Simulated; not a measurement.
# TePb2Se: the cost of one run

Method: DFT PBE, scalar-relativistic, plane waves, PAW.

## 1. The system as given

The structure is trigonal, space group R-3m (No. 166). The conventional cell has a = 4.519 Å, b = 4.519 Å, c = 22.145 Å, α = 90.00°, β = 90.00°, γ = 120.00°. Te (site symmetry -3m) is surrounded by 6 Pb at 3.27 Å. Around Pb (site symmetry 3m) lie 3 Se at 3.13 Å and 3 Te at 3.27 Å. Se (site symmetry -3m) has 6 Pb at 3.13 Å as nearest neighbours.

Coordinates:

```cif
data_structure
_symmetry_space_group_name_H-M 'P 1'
_symmetry_Int_Tables_number 1
_cell_length_a 7.8292
_cell_length_b 7.8292
_cell_length_c 7.8292
_cell_angle_alpha 33.551
_cell_angle_beta 33.551
_cell_angle_gamma 33.551
_cell_volume 130.57
loop_
_atom_site_label
_atom_site_type_symbol
_atom_site_fract_x
_atom_site_fract_y
_atom_site_fract_z
_atom_site_occupancy
Te1 Te 0.50000 0.50000 0.50000 1
Pb1 Pb 0.74469 0.74469 0.74469 1
Pb2 Pb 0.25531 0.25531 0.25531 1
Se1 Se 0.00000 0.00000 0.00000 1
```

It goes back to an entry of the Materials Project, which need not be the stable form.

It is the result of an earlier relaxation at this level (volume 32.64 Å³/atom; gap on the mesh: 0.69 eV).

## 2. The bulk's band edges

input.yaml reads:

```yaml
crystal:
  lattice:
    - [2.2596871199, 1.304630967, 7.3815627389]
    - [-2.2596871199, 1.304630967, 7.3815627389]
    - [0.0, -2.6092619339, 7.3815627389]
  atoms:
    - { symbol: Te, position: [0.5, 0.5, 0.5] }
    - { symbol: Pb, position: [0.7446853231, 0.7446853231, 0.7446853231] }
    - { symbol: Pb, position: [0.2553146769, 0.2553146769, 0.2553146769] }
    - { symbol: Se, position: [0.0, 0.0, 0.0] }
basis:
  ecutwfc: 420
kpoints:
  mp_grid: { grid: [9, 9, 9] }
  band_path: { path: [VBM, CBM], npoints: 2 }
hamiltonian:
  xc: pbe
scf:
  occupations: { method: gaussian, width: 0.02 }
output:
  forces: true
  stress: true
  eigenvalues: true
```

Launch:

```sh
> dft run input.yaml --threads 1 --pin off --max-ram 3072MiB --backend cpu --events-out ev --progress --plain --runs-dir out
```

Q: Estimate wall time and peak memory on 1 thread of an x86-64 CPU, shared host.

About 35 s, with a peak of 0.65 GiB.
